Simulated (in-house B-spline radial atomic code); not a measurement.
# Og⁵⁺: excited configurations

Aim: the energies of several excited configurations of Og⁵⁺ above a reference configuration, each from its own self-consistent run.

The numbers are computed with in-house B-spline radial atomic code version 1 (non-relativistic r2SCAN, spin-polarised, spherical fractional occupations, point nucleus, basis-set limit), except any that are marked as measured or tabulated.

## (1) What is computed

| Item | Value |
| --- | --- |
| element | oganesson (Z = 118) |
| charge | +5 |
| electrons | 113 |
| configuration | [Rn] 5f14 6d10 7s2 7p1 |
| Hamiltonian | non-relativistic |
| nucleus | point |

Outer shells as boxes (Hund's rule):

[Rn] 5f14 6d10 7s2 7p1
```
[Rn] core
5f [↑↓][↑↓][↑↓][↑↓][↑↓][↑↓][↑↓]
6d [↑↓][↑↓][↑↓][↑↓][↑↓]
7s [↑↓]
7p [↑ ][  ][  ]
```

Where spins are not typed, each open shell is filled with up spins first.

The configuration is taken from the isoelectronic series, and need not be the lowest at this charge.

Input settings:

```ini
Z = 118
electrons = 113.0
configuration = [Rn] 5f14 6d10 7s2 7p1
hamiltonian = nr
method = r2scan
spin_polarised = True
```

This reference run was done before. Its total energy is -46325.282472 hartree, and its levels are (the highest eight at most):

```csv
orbital,occupation,energy (eV),<r> (bohr)
6s down,1,-184.62,1.020
6p up,3,-151.28,1.080
6p down,3,-151.20,1.080
6d up,5,-95.094,1.252
6d down,5,-94.950,1.249
7s up,1,-59.439,2.138
7s down,1,-58.012,2.124
7p up,1,-49.491,2.331
```

## (2) 1s2 2s2 2p6 3s2 3p6 3d10 4s2 4p6 4d10 4f14 5s2 5p6 5d10 5f14 6s2 6p6 6d10 6f0,1 7s0,1 7p1,0

In configurations, two counts after a shell (as in p1,2) give the electrons with spin up and with spin down.

Input settings:

```ini
Z = 118
electrons = 113.0
configuration = 1s2 2s2 2p6 3s2 3p6 3d10 4s2 4p6 4d10 4f14 5s2 5p6 5d10 5f14 6s2 6p6 6d10 6f0,1 7s0,1 7p1,0
hamiltonian = nr
method = r2scan
spin_polarised = True
```

Results of the run (chosen fields of its result record, rounded):

```text
status: converged
scf [iteration, energy, orbital gradient]:
  - [1, -46324.520232, 0.248]
  - [2, -46324.5395244, 0.00434]
  - [3, -46324.5398774, 0.00144]
  - [4, -46324.5398802, 0.000723]
  - [5, -46324.5398811, 2.5e-05]
  - [6, -46324.5398811, 7.87e-06]
  - [7, -46324.5398811, 2.78e-06]
  - [8, -46324.5398811, 3.74e-07]
energy [hartree]: {"total": -46324.5398811, "kinetic": 46317.60865, "nuclear": -109394.853746, "coulomb": 17402.8551682, "xc": -650.14995332}
orbitals [hartree, bohr; first row names the columns]:
  - ["name", "occ", "eps", "<r>"]
  - ["1s up", 1.0, -6196.6403, 0.012795]
  - ["1s down", 1.0, -6196.64, 0.012795]
  - ["2s up", 1.0, -1134.4908, 0.053076]
  - ["2s down", 1.0, -1134.4909, 0.053076]
  - ["2p up", 3.0, -1106.0795, 0.044642]
  - ["2p down", 3.0, -1106.0792, 0.044642]
  - ["3s up", 1.0, -313.91573, 0.12971]
  - ["3s down", 1.0, -313.91798, 0.12971]
  - ["3p up", 3.0, -299.29077, 0.12233]
  - ["3p down", 3.0, -299.29263, 0.12233]
  - ["3d up", 5.0, -271.9633, 0.10506]
  - ["3d down", 5.0, -271.9645, 0.10506]
  - ["4s up", 1.0, -93.626123, 0.26516]
  - ["4s down", 1.0, -93.62683, 0.26517]
  - ["4p up", 3.0, -86.292344, 0.26177]
  - ["4p down", 3.0, -86.292973, 0.26177]
  - ["4d up", 5.0, -72.499533, 0.2524]
  - ["4d down", 5.0, -72.500209, 0.2524]
  - ["4f up", 7.0, -53.069262, 0.2306]
  - ["4f down", 7.0, -53.070555, 0.2306]
  - ["5s up", 1.0, -26.377053, 0.51055]
  - ["5s down", 1.0, -26.379337, 0.51054]
  - ["5p up", 3.0, -23.039798, 0.51999]
  - ["5p down", 3.0, -23.042008, 0.51997]
  - ["5d up", 5.0, -16.926038, 0.54121]
  - ["5d down", 5.0, -16.928231, 0.54119]
  - ["5f up", 7.0, -8.9307378, 0.58923]
  - ["5f down", 7.0, -8.9332811, 0.58928]
  - ["6s up", 1.0, -6.7361275, 1.0193]
  - ["6s down", 1.0, -6.7461454, 1.0209]
  - ["6p up", 3.0, -5.5078792, 1.0796]
  - ["6p down", 3.0, -5.5214188, 1.0821]
  - ["6d up", 5.0, -3.4417051, 1.2499]
  - ["6d down", 5.0, -3.4649612, 1.2549]
  - ["6f down", 1.0, -1.4099777, 1.9101]
  - ["7s down", 1.0, -2.1429629, 2.1296]
  - ["7p up", 1.0, -1.7561693, 2.3723]
sum_r [bohr^k]: {"-1": 927.075, "1": 55.56052, "2": 56.87318}
energy_minus_base [hartree]: 0.742590492
```

Run time: 0.3 s. Hardware: 1 thread, shared host.

energy_minus_base is the energy less that of the reference run. Meta-GGA runs start from a PBE run whose iterations are not counted.

## (3) Configuration 1s2 2s2 2p6 3s2 3p6 3d10 4s2 4p6 4d10 4f14 5s2 5p6 5d10 5f14 6s2 6p6 6d10 7s2 8d1,0

Input settings:

```ini
Z = 118
electrons = 113.0
configuration = 1s2 2s2 2p6 3s2 3p6 3d10 4s2 4p6 4d10 4f14 5s2 5p6 5d10 5f14 6s2 6p6 6d10 7s2 8d1,0
hamiltonian = nr
method = r2scan
spin_polarised = True
```

Main fields:

```text
status: converged
scf [iteration, energy, orbital gradient]:
  - [1, -46324.1273911, 0.248]
  - [2, -46324.1467499, 0.00434]
  - [3, -46324.1470819, 0.00145]
  - [4, -46324.1470855, 0.000718]
  - [5, -46324.1470863, 5.74e-05]
  - [6, -46324.1470863, 1.49e-05]
  - [7, -46324.1470863, 6.31e-06]
  - [8, -46324.1470863, 3.56e-06]
  - [9, -46324.1470863, 3.19e-07]
energy [hartree]: {"total": -46324.1470863, "kinetic": 46317.2355875, "nuclear": -109366.533485, "coulomb": 17374.9994654, "xc": -649.848654299}
orbitals [hartree, bohr; first row names the columns]:
  - ["name", "occ", "eps", "<r>"]
  - ["1s up", 1.0, -6196.8852, 0.012795]
  - ["1s down", 1.0, -6196.8852, 0.012795]
  - ["2s up", 1.0, -1134.7408, 0.053077]
  - ["2s down", 1.0, -1134.7404, 0.053077]
  - ["2p up", 3.0, -1106.3282, 0.044643]
  - ["2p down", 3.0, -1106.3279, 0.044643]
  - ["3s up", 1.0, -314.16944, 0.12971]
  - ["3s down", 1.0, -314.16933, 0.12971]
  - ["3p up", 3.0, -299.54427, 0.12233]
  - ["3p down", 3.0, -299.54417, 0.12233]
  - ["3d up", 5.0, -272.21654, 0.10506]
  - ["3d down", 5.0, -272.21634, 0.10506]
  - ["4s up", 1.0, -93.877579, 0.26516]
  - ["4s down", 1.0, -93.877488, 0.26516]
  - ["4p up", 3.0, -86.543783, 0.26177]
  - ["4p down", 3.0, -86.543654, 0.26177]
  - ["4d up", 5.0, -72.751098, 0.2524]
  - ["4d down", 5.0, -72.750883, 0.2524]
  - ["4f up", 7.0, -53.321733, 0.2306]
  - ["4f down", 7.0, -53.321506, 0.2306]
  - ["5s up", 1.0, -26.627296, 0.51054]
  - ["5s down", 1.0, -26.626969, 0.51054]
  - ["5p up", 3.0, -23.289949, 0.51997]
  - ["5p down", 3.0, -23.28961, 0.51997]
  - ["5d up", 5.0, -17.17612, 0.54119]
  - ["5d down", 5.0, -17.17573, 0.54119]
  - ["5f up", 7.0, -9.180918, 0.58921]
  - ["5f down", 7.0, -9.1804039, 0.58919]
  - ["6s up", 1.0, -6.985598, 1.0188]
  - ["6s down", 1.0, -6.9844012, 1.019]
  - ["6p up", 3.0, -5.7563702, 1.0788]
  - ["6p down", 3.0, -5.7553304, 1.0789]
  - ["6d up", 5.0, -3.6861855, 1.2461]
  - ["6d down", 5.0, -3.6848625, 1.2458]
  - ["7s up", 1.0, -2.3003693, 2.0933]
  - ["7s down", 1.0, -2.2963249, 2.0941]
  - ["8d up", 1.0, -0.77512374, 5.0382]
sum_r [bohr^k]: {"-1": 926.835, "1": 58.29437, "2": 79.0159}
energy_minus_base [hartree]: 1.13538528
```

Run time: 0.33 s. Hardware: 1 thread, shared host.

## (4) Configuration 1s2 2s2 2p6 3s2 3p6 3d10 4s2 4p6 4d10 4f14 5s2 5p6 5d10 5f14 6s2 6p3,2 6d10 6f0,1 7s2 7p0,1

Input settings:

```ini
Z = 118
electrons = 113.0
configuration = 1s2 2s2 2p6 3s2 3p6 3d10 4s2 4p6 4d10 4f14 5s2 5p6 5d10 5f14 6s2 6p3,2 6d10 6f0,1 7s2 7p0,1
hamiltonian = nr
method = r2scan
spin_polarised = True
```

Main fields:

```text
status: converged
scf [iteration, energy, orbital gradient]:
  - [1, -46321.1021007, 0.248]
  - [2, -46321.1212332, 0.00483]
  - [3, -46321.1216619, 0.00144]
  - [4, -46321.1216654, 0.00072]
  - [5, -46321.1216661, 4.35e-05]
  - [6, -46321.1216661, 1.36e-05]
  - [7, -46321.1216662, 3.95e-06]
  - [8, -46321.1216662, 2.37e-06]
  - [9, -46321.1216662, 3.52e-07]
energy [hartree]: {"total": -46321.1216661, "kinetic": 46314.1852673, "nuclear": -109359.975161, "coulomb": 17374.2555009, "xc": -649.58727359}
orbitals [hartree, bohr; first row names the columns]:
  - ["name", "occ", "eps", "<r>"]
  - ["1s up", 1.0, -6196.9392, 0.012795]
  - ["1s down", 1.0, -6196.9346, 0.012795]
  - ["2s up", 1.0, -1134.7759, 0.053076]
  - ["2s down", 1.0, -1134.7747, 0.053076]
  - ["2p up", 3.0, -1106.3667, 0.044642]
  - ["2p down", 3.0, -1106.3634, 0.044642]
  - ["3s up", 1.0, -314.19441, 0.12971]
  - ["3s down", 1.0, -314.19582, 0.12971]
  - ["3p up", 3.0, -299.57003, 0.12232]
  - ["3p down", 3.0, -299.57005, 0.12233]
  - ["3d up", 5.0, -272.24296, 0.10506]
  - ["3d down", 5.0, -272.2419, 0.10506]
  - ["4s up", 1.0, -93.901012, 0.26516]
  - ["4s down", 1.0, -93.899395, 0.26516]
  - ["4p up", 3.0, -86.56758, 0.26177]
  - ["4p down", 3.0, -86.565281, 0.26177]
  - ["4d up", 5.0, -72.775169, 0.25239]
  - ["4d down", 5.0, -72.77261, 0.25239]
  - ["4f up", 7.0, -53.345254, 0.2306]
  - ["4f down", 7.0, -53.34346, 0.23059]
  - ["5s up", 1.0, -26.644416, 0.51046]
  - ["5s down", 1.0, -26.640213, 0.51046]
  - ["5p up", 3.0, -23.306769, 0.51988]
  - ["5p down", 3.0, -23.302362, 0.51985]
  - ["5d up", 5.0, -17.192031, 0.54104]
  - ["5d down", 5.0, -17.187129, 0.54092]
  - ["5f up", 7.0, -9.1939365, 0.58867]
  - ["5f down", 7.0, -9.1873173, 0.5883]
  - ["6s up", 1.0, -6.9603039, 1.0141]
  - ["6s down", 1.0, -6.9253776, 1.0156]
  - ["6p up", 3.0, -5.7209677, 1.0721]
  - ["6p down", 2.0, -5.6913594, 1.0752]
  - ["6d up", 5.0, -3.6238524, 1.2321]
  - ["6d down", 5.0, -3.6128562, 1.2426]
  - ["6f down", 1.0, -1.5051297, 1.8447]
  - ["7s up", 1.0, -2.1708146, 2.0988]
  - ["7s down", 1.0, -2.2409292, 2.1048]
  - ["7p down", 1.0, -1.86673, 2.2961]
sum_r [bohr^k]: {"-1": 926.7795, "1": 56.19973, "2": 59.06346}
energy_minus_base [hartree]: 4.16080543
```

Wall time 0.32 s (1 thread, shared host).

## (5) 1s2 2s2 2p6 3s2 3p6 3d10 4s2 4p6 4d10 4f14 5s2 5p6 5d10 5f14 6s2 6p6 6d10 7s0,1 7p0,1 7f0,1

Input settings:

```ini
Z = 118
electrons = 113.0
configuration = 1s2 2s2 2p6 3s2 3p6 3d10 4s2 4p6 4d10 4f14 5s2 5p6 5d10 5f14 6s2 6p6 6d10 7s0,1 7p0,1 7f0,1
hamiltonian = nr
method = r2scan
spin_polarised = True
```

Main fields:

```text
status: converged
scf [iteration, energy, orbital gradient]:
  - [1, -46323.8630609, 0.248]
  - [2, -46323.8830617, 0.00434]
  - [3, -46323.8833762, 0.00147]
  - [4, -46323.8833806, 0.000723]
  - [5, -46323.8833819, 7.36e-05]
  - [6, -46323.8833819, 1.29e-05]
  - [7, -46323.8833819, 5.14e-06]
  - [8, -46323.8833819, 1.26e-06]
  - [9, -46323.8833819, 5.27e-08]
energy [hartree]: {"total": -46323.8833819, "kinetic": 46316.9830353, "nuclear": -109367.885455, "coulomb": 17376.9184146, "xc": -649.899377236}
orbitals [hartree, bohr; first row names the columns]:
  - ["name", "occ", "eps", "<r>"]
  - ["1s up", 1.0, -6196.8683, 0.012795]
  - ["1s down", 1.0, -6196.8704, 0.012795]
  - ["2s up", 1.0, -1134.7233, 0.053076]
  - ["2s down", 1.0, -1134.7237, 0.053076]
  - ["2p up", 3.0, -1106.3107, 0.044643]
  - ["2p down", 3.0, -1106.3117, 0.044643]
  - ["3s up", 1.0, -314.15132, 0.12971]
  - ["3s down", 1.0, -314.15241, 0.12971]
  - ["3p up", 3.0, -299.526, 0.12233]
  - ["3p down", 3.0, -299.52744, 0.12233]
  - ["3d up", 5.0, -272.19828, 0.10506]
  - ["3d down", 5.0, -272.19958, 0.10506]
  - ["4s up", 1.0, -93.859782, 0.26516]
  - ["4s down", 1.0, -93.861217, 0.26517]
  - ["4p up", 3.0, -86.525882, 0.26177]
  - ["4p down", 3.0, -86.527529, 0.26177]
  - ["4d up", 5.0, -72.733136, 0.2524]
  - ["4d down", 5.0, -72.734833, 0.2524]
  - ["4f up", 7.0, -53.303584, 0.2306]
  - ["4f down", 7.0, -53.305368, 0.2306]
  - ["5s up", 1.0, -26.608139, 0.51052]
  - ["5s down", 1.0, -26.612449, 0.51054]
  - ["5p up", 3.0, -23.2707, 0.51995]
  - ["5p down", 3.0, -23.27517, 0.51998]
  - ["5d up", 5.0, -17.15661, 0.54115]
  - ["5d down", 5.0, -17.161486, 0.54122]
  - ["5f up", 7.0, -9.1607548, 0.58911]
  - ["5f down", 7.0, -9.1666894, 0.58927]
  - ["6s up", 1.0, -6.9627492, 1.0188]
  - ["6s down", 1.0, -6.9737061, 1.0189]
  - ["6p up", 3.0, -5.7332506, 1.0778]
  - ["6p down", 3.0, -5.7449598, 1.0794]
  - ["6d up", 5.0, -3.6563546, 1.2388]
  - ["6d down", 5.0, -3.6784851, 1.2494]
  - ["7s down", 1.0, -2.3222635, 2.0987]
  - ["7p down", 1.0, -1.9467794, 2.2937]
  - ["7f down", 1.0, -0.81182992, 4.1493]
sum_r [bohr^k]: {"-1": 926.8465, "1": 57.59029, "2": 71.05424}
energy_minus_base [hartree]: 1.39908968
```

Run time: 0.31 s. Hardware: 1 thread, shared host.

## (6) The excitation energies

| net move | configuration | 2|M_S|+1 | energy above the reference (eV) | largest <r> (bohr) |
| --- | --- | --- | --- | --- |
| 7s → 6f, spins typed | 1s2 2s2 2p6 3s2 3p6 3d10 4s2 4p6 4d10 4f14 5s2 5p6 5d10 5f14 6s2 6p6 6d10 6f0,1 7s0,1 7p1,0 | 2 | 20.207 | 2.37 |
| 7p → 8d, spins typed | 1s2 2s2 2p6 3s2 3p6 3d10 4s2 4p6 4d10 4f14 5s2 5p6 5d10 5f14 6s2 6p6 6d10 7s2 8d1,0 | 2 | 30.895 | 5.04 |
| 7s → 7f, spins typed | 1s2 2s2 2p6 3s2 3p6 3d10 4s2 4p6 4d10 4f14 5s2 5p6 5d10 5f14 6s2 6p6 6d10 7s0,1 7p0,1 7f0,1 | 4 | 38.071 | 4.15 |
| 6p → 6f, spins typed | 1s2 2s2 2p6 3s2 3p6 3d10 4s2 4p6 4d10 4f14 5s2 5p6 5d10 5f14 6s2 6p3,2 6d10 6f0,1 7s2 7p0,1 | 2 | 113.22 | 2.30 |

What this shows: The energies run from 20.207 eV (7s → 6f, spins typed) to 113.22 eV (6p → 6f, spins typed). 1 of them lies more than 60 % above minus the reference's highest level (49.491 eV), in the range where a state can decay by emitting an electron. The reference has 2|M_S|+1 = 2; 1 of the configurations differ from it in spin. These are spherical averages at the typed spins, not spectroscopic levels.
